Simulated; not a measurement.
# Ta2Ga3: one candidate of a structure search, part 3 of 4

Where does this trial cell of Ta2Ga3 go when cell and atoms are let free?

DFT PBE, scalar-relativistic, plane waves, PAW.

## 4. Another rough relaxation

The end of the coarse run is made exact in the group found at a tolerance of 0.06 Å and reduced to its primitive cell.

input.yaml reads:

```yaml
crystal:
  lattice:
    - [-2.5133696665, 2.5133696665, 3.7395047186]
    - [2.5133696665, -2.5133696665, 3.7395047186]
    - [2.5133696665, 2.5133696665, -3.7395047186]
  atoms:
    - { symbol: Ta, position: [0.75, 0.25, 0.5] }
    - { symbol: Ta, position: [0.25, 0.75, 0.5] }
    - { symbol: Ga, position: [0.3379048362, 0.3379048362, 0.0] }
    - { symbol: Ga, position: [0.6620951638, 0.6620951638, 0.0] }
    - { symbol: Ga, position: [0.0, 0.0, 0.0] }
basis:
  ecutwfc: 420
kpoints:
  mp_grid: { grid: [6, 6, 6] }
hamiltonian:
  xc: pbe
scf:
  occupations: { method: gaussian, width: 0.1 }
  lower_state_search: "off"
output:
  forces: true
  stress: true
  eigenvalues: true
relax:
  adjacent_minimum: "off"
  f_tol: 0.04
  max_steps: 70
  cell: { stress_tol: 0.4 }
```

Command:

```console
$ dft run input.yaml --threads 1 --pin off --max-ram 2560MiB --backend cpu --events-out ev --progress --plain --runs-dir out
```

The log of the run:

```text
Warning: RAYON_NUM_THREADS=1 ignored (pool sized by the plan → 1); use --threads N
Engine: dft, aarch64-unknown-linux-gnu
Pseudopotentials: kind: paw
Pseudopotential: Ta, paw, valence charge 13, recommended cutoff 420 eV (normal), Ta.paw
Pseudopotential: Ga, paw, valence charge 13, recommended cutoff 420 eV (normal), Ga.paw
Functional definition: PBE
  parameter kappa = 0.804
  parameter beta = 0.06672455060314922
  exchange = pbe_x(kappa = kappa, mu = beta*pi^2/3)
  correlation = pbe_c(beta = beta)
Crystal: 5 atoms, lattice volume = 94.490 Å³
Basis set: ecut = 420 eV, 1857 PW (Γ), exchange–correlation on 72×72×72 points (8 copies of the dense FFT grid, shifted against one another)
Bands: 39, of which v1, the nominal top of the filled ones, is band 33 counted from 1 (32 counted from 0)
Symmetry: 16 space group operations
Space group: I4/mmm (ITA 139), of the structure as read, at distance tolerance 4.6e-5 Å
k-points: 30 of 216
Non-local potential: Ta, projectors of the file, l = 0: 3, l = 1: 2, l = 2: 2, l = 3: 1
Non-local potential: Ga, projectors of the file, l = 0: 2, l = 1: 2, l = 2: 3, l = 3: 1
PAW form: soft (Blöchl's): semilocal exchange-correlation on the pseudo side does not see the compensation charge
PAW one-centre angular grid: Ta, 590 points (default); XC on 64 Gauss nodes
PAW one-centre angular grid: Ga, 590 points (default); XC on 64 Gauss nodes
Initial density: superposition of atomic densities (neutral atoms: chi_scale 0, normalization atom), corrected by the library's trained network
Initial wavefunctions: pseudopotential atomic-orbital guess
Functional: x = pbe(κ = 0.804, μ = 0.2195149727645171), c = pbe(β = 0.06672455060314922)
SCF iter   1: F=—  HF=-31210.696088 eV  |F-HF|=—  |Δ(HF+E_count)|=         —  Δρ=3.78e-3  dr2=1.47e-2  ethr=1.77e-3  ⟨swp⟩=5.8  Hψ=4828  notcnv=0
preconditioner: auto → Kerker (q_TF=auto, 2.563 Å⁻¹)  [metal: Δε(μ)=0.033 eV  Ē_g=12.036 eV  σ=0.100 eV  W_gap=0.18  n_scr=26 (ndim 8)  ℏωp=26.7 eV  f_vac=0.000  D(μ)=3.83/eV (n_scr^D=26)]
SCF iter   2: F=—  HF=-31210.694699 eV  |F-HF|=—  |Δ(HF+E_count)|=   1.39e-3  Δρ=2.24e-3  dr2=5.27e-3  ethr=2.26e-5  ⟨swp⟩=1.0  Hψ=1414  notcnv=0
SCF iter   3: F=—  HF=-31210.694370 eV  |F-HF|=—  |Δ(HF+E_count)|=   3.29e-4  Δρ=8.03e-4  dr2=5.97e-4  ethr=8.12e-6  ⟨swp⟩=2.0  Hψ=1852  notcnv=0
SCF iter   4: F=—  HF=-31210.693915 eV  |F-HF|=—  |Δ(HF+E_count)|=   4.55e-4  Δρ=2.16e-4  dr2=4.60e-5  ethr=9.19e-7  ⟨swp⟩=2.0  Hψ=1857  notcnv=0
SCF iter   5: F=—  HF=-31210.693917 eV  |F-HF|=—  |Δ(HF+E_count)|=   2.66e-6  Δρ=4.83e-5  dr2=2.07e-6  ethr=7.07e-8  ⟨swp⟩=2.0  Hψ=1723  notcnv=0
SCF iter   6: F=—  HF=-31210.693917 eV  |F-HF|=—  |Δ(HF+E_count)|=   1.60e-7  Δρ=2.10e-5  dr2=3.25e-7  ethr=3.19e-9  ⟨swp⟩=2.0  Hψ=1852  notcnv=0
SCF iter   7: F=—  HF=-31210.693917 eV  |F-HF|=—  |Δ(HF+E_count)|=   1.59e-7  Δρ=1.01e-5  dr2=9.87e-8  ethr=1.54e-10  ⟨swp⟩=8.6  Hψ=4997  notcnv=0
SCF iter   8: F=-31210.693917 eV  HF=-31210.693917 eV  |F-HF|=9.59e-9  |Δ(HF+E_count)|=   3.16e-8  Δρ=3.81e-6  dr2=1.87e-8  ethr=1.52e-10  ⟨swp⟩=4.0  Hψ=3819  notcnv=0
SCF 1 converged in 8 iterations: F = -31210.693917 eV  dr2 = 1.87e-8
relax step   1: F+E_penalty+E_count = -31210.69391684 eV  Δ(F+E_penalty+E_count) = +0.000e0 eV  max|allowed force component| = 1.574e-1 eV/Å  Δτ_max = 0.0000 Å  P = -0.117 GPa  Ω = 94.490 Å³  (8 SCF iters, dr2 threshold 1.00e-7 eV, accepted)
Crystal: 5 atoms, lattice volume = 94.122 Å³
Basis set: ecut = 420 eV, 1841 PW (Γ), exchange–correlation on 72×72×72 points (8 copies of the dense FFT grid, shifted against one another)
Initial density: handed on by an earlier stage of this run
Initial wavefunctions: those handed on with the density
iter 1 solved again at ethr=6.26e-6 eV; its pass at ethr=3.10e-3 eV (dr2=4.07e-3 eV) is discarded
SCF iter   1: F=—  HF=-31210.703819 eV  |F-HF|=—  |Δ(HF+E_count)|=         —  Δρ=1.52e-3  dr2=4.17e-3  ethr=6.26e-6  ⟨swp⟩=1.7  Hψ=5176  notcnv=0
preconditioner: auto → Kerker (q_TF=auto, 2.565 Å⁻¹)  [metal: Δε(μ)=0.030 eV  Ē_g=11.988 eV  σ=0.100 eV  W_gap=0.17  n_scr=26 (ndim 8)  ℏωp=26.8 eV  f_vac=0.000  D(μ)=3.15/eV (n_scr^D=22)]
SCF iter   2: F=—  HF=-31210.703078 eV  |F-HF|=—  |Δ(HF+E_count)|=   7.41e-4  Δρ=9.37e-4  dr2=1.68e-3  ethr=6.26e-6  ⟨swp⟩=1.0  Hψ=1170  notcnv=0
SCF iter   3: F=—  HF=-31210.702569 eV  |F-HF|=—  |Δ(HF+E_count)|=   5.09e-4  Δρ=2.44e-4  dr2=5.13e-5  ethr=2.58e-6  ⟨swp⟩=2.1  Hψ=1484  notcnv=0
SCF iter   4: F=—  HF=-31210.702547 eV  |F-HF|=—  |Δ(HF+E_count)|=   2.14e-5  Δρ=1.08e-4  dr2=1.29e-5  ethr=7.89e-8  ⟨swp⟩=2.0  Hψ=1878  notcnv=0
SCF iter   5: F=—  HF=-31210.702544 eV  |F-HF|=—  |Δ(HF+E_count)|=   3.32e-6  Δρ=3.24e-5  dr2=1.20e-6  ethr=1.99e-8  ⟨swp⟩=2.0  Hψ=1874  notcnv=0
SCF iter   6: F=-31210.702544 eV  HF=-31210.702544 eV  |F-HF|=4.92e-8  |Δ(HF+E_count)|=   1.51e-7  Δρ=7.09e-6  dr2=8.30e-8  ethr=7.69e-10  ⟨swp⟩=5.1  Hψ=4633  notcnv=0
SCF 2 converged in 6 iterations: F = -31210.702544 eV  dr2 = 8.30e-8
relax step   2: F+E_penalty+E_count = -31210.70254369 eV  Δ(F+E_penalty+E_count) = -8.627e-3 eV  max|allowed force component| = 2.645e-2 eV/Å  Δτ_max = 0.0029 Å  P = +0.785 GPa  Ω = 94.122 Å³  energy of the carried Pulay correction = +1.184e-4 eV  (6 SCF iters, dr2 threshold 5.00e-7 eV, accepted)
Crystal: 5 atoms, lattice volume = 95.246 Å³
Basis set: ecut = 420 eV, 1889 PW (Γ), exchange–correlation on 72×72×72 points (8 copies of the dense FFT grid, shifted against one another)
iter 1 solved again at ethr=1.27e-6 eV; its pass at ethr=3.10e-3 eV (dr2=8.29e-4 eV) is discarded
SCF iter   1: F=—  HF=-31210.704876 eV  |F-HF|=—  |Δ(HF+E_count)|=         —  Δρ=8.38e-4  dr2=8.12e-4  ethr=1.27e-6  ⟨swp⟩=2.7  Hψ=5533  notcnv=0
preconditioner: auto → Kerker (q_TF=auto, 2.560 Å⁻¹)  [metal: Δε(μ)=0.008 eV  Ē_g=11.975 eV  σ=0.100 eV  W_gap=0.04  n_scr=26 (ndim 8)  ℏωp=26.6 eV  f_vac=0.000  D(μ)=3.21/eV (n_scr^D=22)]
SCF iter   2: F=—  HF=-31210.704714 eV  |F-HF|=—  |Δ(HF+E_count)|=   1.62e-4  Δρ=4.35e-4  dr2=2.16e-4  ethr=1.25e-6  ⟨swp⟩=2.8  Hψ=1927  notcnv=0
SCF iter   3: F=—  HF=-31210.704668 eV  |F-HF|=—  |Δ(HF+E_count)|=   4.57e-5  Δρ=1.99e-4  dr2=3.72e-5  ethr=3.32e-7  ⟨swp⟩=2.0  Hψ=1879  notcnv=0
SCF iter   4: F=—  HF=-31210.704648 eV  |F-HF|=—  |Δ(HF+E_count)|=   1.98e-5  Δρ=5.63e-5  dr2=2.79e-6  ethr=5.73e-8  ⟨swp⟩=2.0  Hψ=1897  notcnv=0
iter 5 did not close the SCF: its close was put off for the readings that it lacked (scf_convergence_deferred on its scf_iter line)
SCF iter   5: F=-31210.704649 eV  HF=-31210.704649 eV  |F-HF|=8.56e-8  |Δ(HF+E_count)|=   5.12e-7  Δρ=1.24e-5  dr2=1.02e-7  ethr=4.29e-9  ⟨swp⟩=2.0  Hψ=1889  notcnv=0
SCF iter   6: F=-31210.704649 eV  HF=-31210.704649 eV  |F-HF|=1.14e-7  |Δ(HF+E_count)|=   3.69e-9  Δρ=6.77e-6  dr2=3.58e-8  ethr=1.56e-10  ⟨swp⟩=2.2  Hψ=4064  notcnv=0
SCF 3 converged in 6 iterations: F = -31210.704649 eV  dr2 = 3.58e-8
relax step   3: F+E_penalty+E_count = -31210.70464870 eV  Δ(F+E_penalty+E_count) = -2.105e-3 eV  max|allowed force component| = 1.543e-2 eV/Å  Δτ_max = 0.0041 Å  P = -0.254 GPa  Ω = 95.246 Å³  energy of the carried Pulay correction = -2.418e-4 eV  (6 SCF iters, dr2 threshold 5.00e-7 eV, accepted)
Initial wavefunctions: pseudopotential atomic-orbital guess (no wavefunctions were taken with the density)
iter 1 solved again at ethr=1.05e-8 eV; its pass at ethr=3.10e-3 eV (dr2=6.81e-6 eV) is discarded
SCF iter   1: F=—  HF=-31210.704275 eV  |F-HF|=—  |Δ(HF+E_count)|=         —  Δρ=4.03e-4  dr2=3.32e-6  ethr=1.05e-8  ⟨swp⟩=3.3  Hψ=8217  notcnv=0
preconditioner: auto → Kerker (q_TF=auto, 2.560 Å⁻¹)  [metal: Δε(μ)=0.003 eV  Ē_g=11.954 eV  σ=0.100 eV  W_gap=0.02  n_scr=26 (ndim 8)  ℏωp=26.6 eV  f_vac=0.000  D(μ)=3.19/eV (n_scr^D=22)]
SCF iter   2: F=—  HF=-31210.704743 eV  |F-HF|=—  |Δ(HF+E_count)|=   4.69e-4  Δρ=2.05e-4  dr2=8.82e-7  ethr=5.10e-9  ⟨swp⟩=1.0  Hψ=1170  notcnv=0
SCF iter   3: F=—  HF=-31210.704906 eV  |F-HF|=—  |Δ(HF+E_count)|=   1.62e-4  Δρ=1.63e-5  dr2=4.25e-8  ethr=1.36e-9  ⟨swp⟩=2.0  Hψ=1597  notcnv=0
iter 4 did not close the SCF: its close was put off for the readings that it lacked (scf_convergence_deferred on its scf_iter line)
SCF iter   4: F=-31210.704907 eV  HF=-31210.704907 eV  |F-HF|=1.88e-9  |Δ(HF+E_count)|=   6.82e-7  Δρ=1.36e-6  dr2=1.09e-9  ethr=6.54e-11  ⟨swp⟩=2.0  Hψ=1893  notcnv=0
iter 5 did not close the SCF: its close was put off for the readings that it lacked (scf_convergence_deferred on its scf_iter line)
SCF iter   5: F=-31210.704907 eV  HF=-31210.704907 eV  |F-HF|=1.46e-11  |Δ(HF+E_count)|=   2.21e-9  Δρ=3.66e-7  dr2=1.48e-10  ethr=1.67e-12  ⟨swp⟩=2.0  Hψ=1810  notcnv=0
SCF iter   6: F=-31210.704907 eV  HF=-31210.704907 eV  |F-HF|=1.46e-11  |Δ(HF+E_count)|=  6.55e-11  Δρ=1.15e-7  dr2=1.55e-11  ethr=1.00e-12  ⟨swp⟩=2.1  Hψ=3226  notcnv=0
SCF 4 converged in 6 iterations: F = -31210.704907 eV  dr2 = 1.55e-11
relax step   4: F+E_penalty+E_count = -31210.70490656 eV  Δ(F+E_penalty+E_count) = -2.579e-4 eV  max|allowed force component| = 1.550e-2 eV/Å  Δτ_max = 0.0000 Å  P = -0.254 GPa  Ω = 95.246 Å³  stress off target by 2.92e-1 GPa  SCF on the basis re-selected at this cell (its energy is not comparable with the rows above)  (6 SCF iters)
basis re-selected at this cell: Δ(F+E_penalty+E_count) = -2.579e-4 eV, ΔP = +0.000 GPa vs the last step (what re-selecting the basis moved, of the pressure what is left beyond the Pulay correction that the steps carried, after the strain that the cell walked since its last selection, with what the two solves' SCF thresholds leave and, on support functions, any second-order correction that the steps lacked; it is no measure of the basis error at this ecutwfc). This SCF's stress stands 2.92e-1 GPa from its target on what of the cell is left free (relax.cell.stress_tol is 4.00e-1 GPa) and its largest allowed force component is 1.55e-2 eV/Å (relax.f_tol is 4.00e-2 eV/Å): within both
SCF converged after 6 iterations
Free energy (F): -31210.704907 eV
Harris-Foulkes:  -31210.704907 eV  (|F-HF|=1.46e-11)
Internal energy: -31210.688982 eV  (E = F + TS)
E sigma→0 (E₀):  -31210.696944 eV
Entropy (-TS):   -0.015925 eV (-3.185 meV/atom)
Fermi energy:    12.489795 eV
--- Per-component energies (eV) ---
  E_band       = -361.614421
  E_kinetic    = 1076.357090
  E_local      = -6889.381410  (includes V_loc(G=0)·N_el)
  E_nonlocal   = 1293.796869
  E_hartree    = 3089.915057
  E_xc         = -644.499512
  E_vxc        = -582.139234  (∫ρ·V_xc dr)
  E_paw        = -22748.248628  (= ΣΔE_a)
  E_vpaw       = -1440.077782  (= ΣTr[D̂ρ^β])
  E_aug_tail   = -0.000028  (compensation charges beyond the density's cutoff)
  E_ewald      = -6388.628419
  E_smearing   = -0.015925  (= −TS)
  E_closure    = -0.000000  (closes the sum)
  Σ components = -31210.704907   (vs F -31210.704907, Δ=0.00e0)
--- Forces (eV/Å), atoms counted from 1 ---
  atom   1  Ta     0.00000000     0.00000000     0.00000000
  atom   2  Ta     0.00000000    -0.00000000     0.00000000
  atom   3  Ga     0.00000000    -0.00000000     0.01550492
  atom   4  Ga    -0.00000000    -0.00000000    -0.01550492
  atom   5  Ga    -0.00000000     0.00000000     0.00000000
  max |Σ_I F_I| component: 1.39e-17 eV/Å
--- Stress (GPa, compression-positive) ---
       -0.234822       0.000000       0.000000
        0.000000      -0.234822       0.000000
       -0.000000      -0.000000      -0.291952
  P = ⅓ Tr σ = -0.2539 GPa (-2.539 kbar)
--- Band table (eV; the first three rows and the last of 30) ---
  k-point 0: bands = ["-55.4857", "-55.4795", "-22.1056", "-22.0853", "-21.9571", "-21.9571", "-21.8696", "-21.8696", "-2.2447", "-2.0304", "-2.0304", "-1.9722", "-1.9624", "-1.7883", "-1.7715", "-1.7715", "-1.7277", "-1.6957", "-1.6542", "-1.5901", "-1.5609", "-1.5609", "-1.5542", "2.5234", "6.5407", "9.0089", "10.0401", "10.0401", "10.3437", "11.1990", "12.8065", "12.8065", "13.8904", "14.3732", "14.4251", "14.4251", "14.8177", "14.8177", "15.3128"]
  k-point 1: bands = ["-55.4850", "-55.4802", "-22.1078", "-22.0829", "-21.9610", "-21.9330", "-21.8968", "-21.8681", "-2.2460", "-2.0343", "-2.0323", "-1.9718", "-1.9595", "-1.7999", "-1.7793", "-1.7629", "-1.7094", "-1.6839", "-1.6426", "-1.5901", "-1.5660", "-1.5639", "-1.5560", "2.9144", "6.7323", "7.9018", "10.2613", "10.5089", "10.6985", "11.2813", "11.7522", "12.4875", "12.8317", "12.8967", "13.6210", "14.3495", "15.3021", "15.3143", "15.7435"]
  k-point 2: bands = ["-55.4836", "-55.4815", "-22.1120", "-22.0783", "-21.9688", "-21.9507", "-21.8846", "-21.8649", "-2.2487", "-2.0411", "-2.0354", "-1.9710", "-1.9558", "-1.8011", "-1.7850", "-1.7656", "-1.6825", "-1.6579", "-1.6203", "-1.5893", "-1.5745", "-1.5726", "-1.5629", "3.9959", "6.9809", "7.1636", "8.6185", "9.5794", "10.7628", "11.1944", "11.7380", "11.8694", "12.1236", "14.0321", "14.1896", "14.2899", "14.5007", "15.2505", "15.8135"]
  k-point 29: bands = ["-55.4849", "-55.4803", "-22.1251", "-22.0685", "-21.9610", "-21.9610", "-21.8666", "-21.8666", "-2.2509", "-2.0323", "-2.0323", "-1.9828", "-1.9503", "-1.7864", "-1.7676", "-1.7676", "-1.7214", "-1.6994", "-1.6348", "-1.5938", "-1.5806", "-1.5541", "-1.5541", "4.5378", "5.0958", "6.0601", "10.3302", "10.3302", "11.3676", "11.4992", "12.6052", "12.6052", "12.7387", "12.7387", "14.4462", "14.4524", "14.8528", "15.9120", "16.0314"]
--- Relaxed structure (3 steps of the walk, 3 accepted, 1 SCFs on fresh bases) ---
  F+E_penalty+E_count = -31210.70490656 eV   max|allowed force component| = 1.550e-2 eV/Å   (the final SCF, on the basis selected at the relaxed cell)
  cell:  # Å, volume = 95.2464 Å³
    - [-2.5030141104215597, 2.5030141104215597, 3.8006839310105325]
    - [2.5030141104215597, -2.5030141104215597, 3.8006839310105325]
    - [2.5030141104215597, 2.5030141104215597, -3.8006839310105325]
  atoms:
    - { symbol: Ta, position: [0.7499999999999999, 0.24999999999999997, 0.49999999999999994] }
    - { symbol: Ta, position: [0.24999999999999997, 0.7499999999999999, 0.49999999999999994] }
    - { symbol: Ga, position: [0.336968896366949, 0.336968896366949, 5.987028811260666e-36] }
    - { symbol: Ga, position: [0.6630311036330508, 0.6630311036330508, 1.1780275161925544e-35] }
    - { symbol: Ga, position: [2.3194561934210487e-20, 2.319456193421037e-20, -1.0536268137667716e-34] }
```

It took 23 s on 1 thread of Arm Neoverse V2, shared host; peak memory 0.41 GiB.

Relaxation path:

```
step  energy from step 1 (eV/cell)  largest force component (eV/Å)  pressure (GPa)  volume (Å³)
   1                        0.0000                          0.1574           -0.12        94.49
   2                       -0.0086                          0.0265            0.78        94.12
   3                       -0.0107                          0.0154           -0.25        95.25
   4                       -0.0110                          0.0155           -0.25        95.25
```

Step 1 is the start. Step 4 repeats the geometry before it on a plane-wave basis chosen anew for that cell, so its energy need not be comparable with the rows above.

Lengths and angles in the start's conventional setting:

|  | before | after | change |
| --- | --- | --- | --- |
| a (Å) | 5.027 | 5.006 | -0.4 % |
| b (Å) | 5.027 | 5.006 | -0.4 % |
| c (Å) | 7.479 | 7.601 | +1.6 % |
| volume (Å³/atom) | 18.90 | 19.05 | +0.8 % |
| shortest distance (Å) | 2.425 | 2.479 | +2.2 % |
| space group (0.01 Å) | I4/mmm | I4/mmm | same |

Forces and stress were held to the start's 16 operations: a distortion of lower symmetry was not tested.

[end of part 3 of 4]
